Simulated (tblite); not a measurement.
**GFN1-xTB run of C2H3ISi (SMILES IC1=C[SiH2]1)**

Aim: a geometry optimisation of C2H3ISi. The job is set up through a Python script.

The calculation is run with tblite 0.8.0.

17 further runs of the same task are left out: 17 set aside as unsound or not needed.

### 1 The system as given

C2H3ISi has 7 atoms, charge 0, and is taken as a singlet. SMILES: `IC1=C[SiH2]1`. The coordinates come from a PBE0-D4/def2-TZVP relaxation. The run starts from this shape.

Bond lengths: I1–C2 2.062 Å, C2–C3 1.325 Å, C2–Si4 1.807 Å, C3–Si4 1.820 Å, C3–H5 1.082 Å, Si4–H6 1.481 Å, Si4–H7 1.481 Å. Some angles: I1–C2–C3 135.5°, I1–C2–Si4 155.4°, C3–C2–Si4 69.1°, C2–C3–Si4 68.1°, C2–Si4–C3 42.9°, C2–C3–H5 137.4°, Si4–C3–H5 154.5°, C2–Si4–H6 121.4°, C2–Si4–H7 121.4°, C3–Si4–H6 121.5°.

### 2 A geometry optimisation at GFN1-xTB

molecule.xyz

```xyz
7

I     -1.708600    -2.337000     0.355600
C     -0.453700    -0.717100     0.121200
C      0.815900    -0.456100     0.398200
Si    -0.016800     0.964300    -0.377600
H      1.657500    -0.973500     0.839500
H     -0.443300     2.139300     0.416900
H      0.210200     1.312100    -1.799300
```

script.py

```python
import json
import numpy as np
from tblite.interface import Calculator
from tblite.interface import symbols_to_numbers
from scipy.optimize import minimize

symbols = list(map(str, np.loadtxt("molecule.xyz", skiprows=2, usecols=0, dtype=str, ndmin=1)))
numbers = np.array(symbols_to_numbers(symbols))
positions = np.loadtxt("molecule.xyz", skiprows=2, usecols=(1, 2, 3), ndmin=2) / 0.529177210903

xtb = Calculator("GFN1-xTB", numbers, positions, charge=0, uhf=0)
xtb.set("verbosity", 0)
xtb.set("accuracy", 0.01)
last, frames, energies, grads = [None], [], [], []

def fun(x):
    xtb.update(x.reshape(-1, 3))
    last[0] = xtb.singlepoint(last[0])
    return float(last[0].get('energy')), last[0].get('gradient').ravel()

def show(x):
    e, g = fun(x)
    frames.append(x.reshape(-1, 3).tolist())
    energies.append(e)
    grads.append(g.reshape(-1, 3).tolist())
    print(f"{len(energies) - 1:4d} {e:16.9f} {np.abs(g).max():12.3e} {np.linalg.norm(g):12.3e}")

print("step      energy/Eh       max grad     grad norm")
show(positions.ravel())
opt = minimize(fun, positions.ravel(), jac=True, method="BFGS", callback=show, options={"gtol": 3e-05, "maxiter": 500})
print("converged:", opt.success, "-", opt.message)
fun(opt.x)
wfn = last[0]
final = opt.x.reshape(-1, 3)
print("final geometry (angstrom)")
for s, p in zip(symbols, final * 0.529177210903):
    print(f"{s:<2} {p[0]:12.6f} {p[1]:12.6f} {p[2]:12.6f}")
print(f"Energy: {wfn.get('energy') * 2625.4996:.8f} kJ/mol")
eps = np.atleast_2d(wfn.get("orbital-energies")) * 27.211386
occ = np.atleast_2d(wfn.get("orbital-occupations"))
filled = occ.sum(axis=0) if eps.shape[0] == 1 else occ[0]
homo = np.nonzero(filled > 0.5)[0].max()
print(f"HOMO {eps[0, homo]:.4f} eV")
if homo + 1 < eps.shape[1]:
    print(f"LUMO {eps[0, homo + 1]:.4f} eV, gap {eps[0, homo + 1] - eps[0, homo]:.4f} eV")
mu = wfn.get("dipole") * 2.541746
print(f"|mu|: {np.linalg.norm(mu):.4f} D, components " + " ".join(f"{c:.4f}" for c in mu))
q = wfn.get("charges")
print("Charges:", " ".join(f"{s}{i + 1}={c:+.4f}" for i, (s, c) in enumerate(zip(symbols, q))))
out = {k: np.asarray(wfn.get(k)).tolist() for k in ("energy", "gradient", "charges", "dipole", "orbital-energies", "orbital-occupations")}
out.update(symbols=symbols, positions=(positions * 0.529177210903).tolist(), final=final.tolist(), frames=frames, step_energies=energies, grads=grads, success=bool(opt.success))
json.dump(out, open("results.json", "w"))
```

On the command line:

```bash
python script.py
```

Log:

```text
step      energy/Eh       max grad     grad norm
   0    -11.546904872    6.071e-02    9.142e-02
   1    -11.550634149    1.861e-02    4.149e-02
   2    -11.551819571    1.073e-02    2.241e-02
   3    -11.552490901    5.893e-03    7.857e-03
   4    -11.552560899    5.352e-03    6.913e-03
   5    -11.552667991    4.396e-03    6.813e-03
   6    -11.552789846    5.023e-03    8.394e-03
   7    -11.552923579    4.903e-03    9.406e-03
   8    -11.553091731    4.261e-03    8.871e-03
   9    -11.553218674    3.738e-03    7.304e-03
  10    -11.553302106    2.844e-03    5.584e-03
  11    -11.553347127    2.198e-03    3.594e-03
  12    -11.553363497    1.494e-03    2.364e-03
  13    -11.553371700    9.528e-04    2.145e-03
  14    -11.553381818    1.491e-03    2.460e-03
  15    -11.553394643    1.554e-03    2.748e-03
  16    -11.553406476    9.734e-04    2.328e-03
  17    -11.553413486    9.308e-04    1.606e-03
  18    -11.553417389    1.028e-03    1.406e-03
  19    -11.553421021    9.171e-04    1.481e-03
  20    -11.553424826    6.447e-04    1.338e-03
  21    -11.553427115    3.981e-04    8.185e-04
  22    -11.553427900    2.464e-04    4.882e-04
  23    -11.553428245    2.301e-04    4.321e-04
  24    -11.553428584    1.719e-04    3.936e-04
  25    -11.553428810    1.160e-04    2.565e-04
  26    -11.553428886    5.441e-05    1.253e-04
  27    -11.553428907    5.123e-05    1.037e-04
  28    -11.553428928    5.097e-05    1.179e-04
  29    -11.553428961    5.364e-05    1.370e-04
  30    -11.553429002    4.924e-05    1.206e-04
  31    -11.553429020    2.695e-05    5.869e-05
converged: True - Optimization terminated successfully.
final geometry (angstrom)
I     -1.639002    -2.422495     0.408089
C     -0.498283    -0.685724     0.096286
C      0.826618    -0.420133     0.387902
Si    -0.007899     1.014746    -0.393781
H      1.573749    -1.055636     0.845448
H     -0.417581     2.156369     0.392342
H      0.223598     1.344872    -1.781787
Energy: -30333.52326957 kJ/mol
HOMO -10.7293 eV
LUMO -7.4342 eV, gap 3.2951 eV
|mu|: 1.1059 D, components -0.0318 1.0326 -0.3948
Charges: I1=-0.0189 C2=-0.0294 C3=-0.1203 Si4=+0.2334 H5=+0.0341 H6=-0.0495 H7=-0.0495
```

Wall time 1.2 s (1 thread of Intel Xeon at 2.70GHz, shared host).

The path in brief:

```
step  energy from the first frame kept (eV)  largest force (eV/Å)
   0                                 0.0000                3.2716
   2                                -0.1337                0.6124
   4                                -0.1539                0.2895
   6                                -0.1601                0.2858
   8                                -0.1684                0.2829
  10                                -0.1741                0.1586
  12                                -0.1757                0.0836
  14                                -0.1762                0.0920
  16                                -0.1769                0.0682
  18                                -0.1772                0.0549
  20                                -0.1774                0.0419
  22                                -0.1775                0.0140
  24                                -0.1775                0.0101
  26                                -0.1775                0.0031
  28                                -0.1775                0.0029
  30                                -0.1775                0.0032
  31                                -0.1775                0.0016
```

After the run. Bond lengths: I1–C2 2.101 Å, C2–C3 1.382 Å, C2–Si4 1.836 Å, C3–Si4 1.835 Å, C3–H5 1.082 Å, Si4–H6 1.445 Å, Si4–H7 1.445 Å. Some angles: I1–C2–C3 130.4°, I1–C2–Si4 161.8°, C3–C2–Si4 67.8°, C2–C3–Si4 67.9°, C2–Si4–C3 44.2°, C2–C3–H5 129.6°, Si4–C3–H5 162.4°, C2–Si4–H6 120.7°, C2–Si4–H7 120.7°, C3–Si4–H6 121.0°.

### 3 Outcome

Level: GFN1-xTB.

| quantity | value |
| --- | --- |
| total energy at the end | -11.55343 Eh |
| dipole moment | 1.11 D |
| HOMO energy | -10.73 eV |
| LUMO energy | -7.43 eV |
| HOMO–LUMO gap | 3.30 eV |

What this shows: At the final geometry: Bond lengths: I1–C2 2.101 Å, C2–C3 1.382 Å, C2–Si4 1.836 Å, C3–Si4 1.835 Å, C3–H5 1.082 Å, Si4–H6 1.445 Å, Si4–H7 1.445 Å. Some angles: I1–C2–C3 130.4°, I1–C2–Si4 161.8°, C3–C2–Si4 67.8°, C2–C3–Si4 67.9°, C2–Si4–C3 44.2°, C2–C3–H5 129.6°, Si4–C3–H5 162.4°, C2–Si4–H6 120.7°, C2–Si4–H7 120.7°, C3–Si4–H6 121.0°. The optimisation took 31 steps and changed the energy by -0.178 eV. Mulliken charges run from -0.12 on C3 to +0.23 on Si4.
